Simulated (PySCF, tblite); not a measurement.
**C₅H₁₃GeNSi: geometry, infrared bands and NMR shifts**

Aim: predict the infrared bands and NMR shifts of C₅H₁₃GeNSi (`CC[CH2][Ge@@H]([NH2])[C]#C[SiH3]`).

Programs: tblite 0.8.0 and PySCF 2.14.0, with density-fitted response routines of our own. Each step states its level of theory. These are calculated values for one molecule in the gas phase, unless marked as measured. Atoms count from 0, in the outputs and in this text.

## Step 1: Starting geometry

21 atoms, charge 0, multiplicity 1; geometry from: force field or distance geometry start.

Bonds of the start (Å): C0–C1 1.52, C1–C2 1.53, C2–Ge3 1.96, Ge3–N4 1.85, Ge3–C5 1.88, C5–C6 1.21, C6–Si7 1.83, C0–H8 1.10, C0–H9 1.13, C0–H10 1.10, C1–H11 1.11, C1–H12 1.11, C2–H13 1.09, C2–H14 1.10, Ge3–H15 1.54, N4–H16 1.05, N4–H17 1.04, Si7–H18 1.49, Si7–H19 1.45, Si7–H20 1.47.

## Step 2: Optimising the geometry with GFN2-xTB

Job settings and geometry (Å):

```
{"job": {"kind": "relax", "xc": "GFN2-xTB", "basis": "xTB"}, "charge": 0, "multiplicity": 1}
C     -2.758300    -0.923000    -0.165100
C     -2.620600     0.368300     0.625800
C     -1.150000     0.491400     1.039900
Ge    -0.110400     0.564000    -0.617600
N     -0.021500     2.294100    -1.261100
C      1.587300    -0.170400    -0.263100
C      2.686000    -0.624400    -0.043600
Si     4.355800    -1.288300     0.285400
H     -3.130700    -0.657500    -1.169300
H     -3.483500    -1.577700     0.398300
H     -1.776300    -1.416700    -0.236000
H     -2.887600     1.223800    -0.034400
H     -3.271800     0.330300     1.525500
H     -0.966900     1.340800     1.705200
H     -0.852800    -0.422300     1.572600
H     -0.769900    -0.334000    -1.680200
H      0.416400     2.972200    -0.595200
H      0.388800     2.296000    -2.219400
H      4.639900    -2.383400    -0.677700
H      5.363900    -0.252400     0.153200
H      4.353300    -1.813800     1.656500
```

On the command line:

```
OMP_NUM_THREADS=1 python probes_run.py task.json out
```

This one command runs all jobs of the session in turn.

**Question.** This job is followed by: GFN2-xTB harmonic vibrations, gas phase; GIAO PBE0/pcSseg-1 NMR shielding, non-relativistic, gas phase. Predict these results of the whole session: strongest single infrared mode (GFN2-xTB); zero-point energy (GFN2-xTB); 13C shifts against TMS (PBE0/pcSseg-1); 1H shifts against TMS (PBE0/pcSseg-1, means over atoms taken as alike); 73Ge shifts against GeMe4 (PBE0/pcSseg-1); 15N shifts against NH3 (PBE0/pcSseg-1); 29Si shifts against TMS (PBE0/pcSseg-1); surface potential, least and greatest.

The runs gave:

| quantity | value |
| --- | --- |
| strongest single infrared mode (GFN2-xTB) | 1918 cm⁻¹, 426 km/mol |
| zero-point energy (GFN2-xTB) | 98.7 kcal/mol |
| 13C shifts against TMS (PBE0/pcSseg-1) | 125.9, 107.1, 22.9, 21.6, 18.2 ppm |
| 1H shifts against TMS (PBE0/pcSseg-1, means over atoms taken as alike) | 5.03, 4.20, 1.77, 1.71, 1.56, 1.12, 1.11, 0.01 ppm |
| 73Ge shifts against GeMe4 (PBE0/pcSseg-1) | -78 ppm |
| 15N shifts against NH3 (PBE0/pcSseg-1) | 6.9 ppm |
| 29Si shifts against TMS (PBE0/pcSseg-1) | -100.4 ppm |
| surface potential, least and greatest | -1.26 V and 1.36 V |

In words: Relaxing lowered the energy by 0.625 eV in 222 steps; the close pair that moved most is C0–H9, from 1.128 to 1.088 Å. No mode is imaginary among the 57: a minimum at this level. The strongest single mode, at 1918 cm⁻¹, moves mainly H15. GFN2-xTB is a fitted tight-binding method: band positions and strengths are rough. Its intensities can rank the bands wrongly. At PBE0/pcSseg-1: The largest span, 313 ppm, is at C5, where the paramagnetic term is -216 ppm. Spin-orbit coupling is left out, which matters for shieldings and couplings at and beside the heavy atoms.

Wall-clock with 21 atoms in the input: PBE0/pcSseg-1 NMR shielding in PySCF, 2 min, on one thread of Arm Neoverse N1. Time covers all that its run computed. The hosts were shared with other jobs.
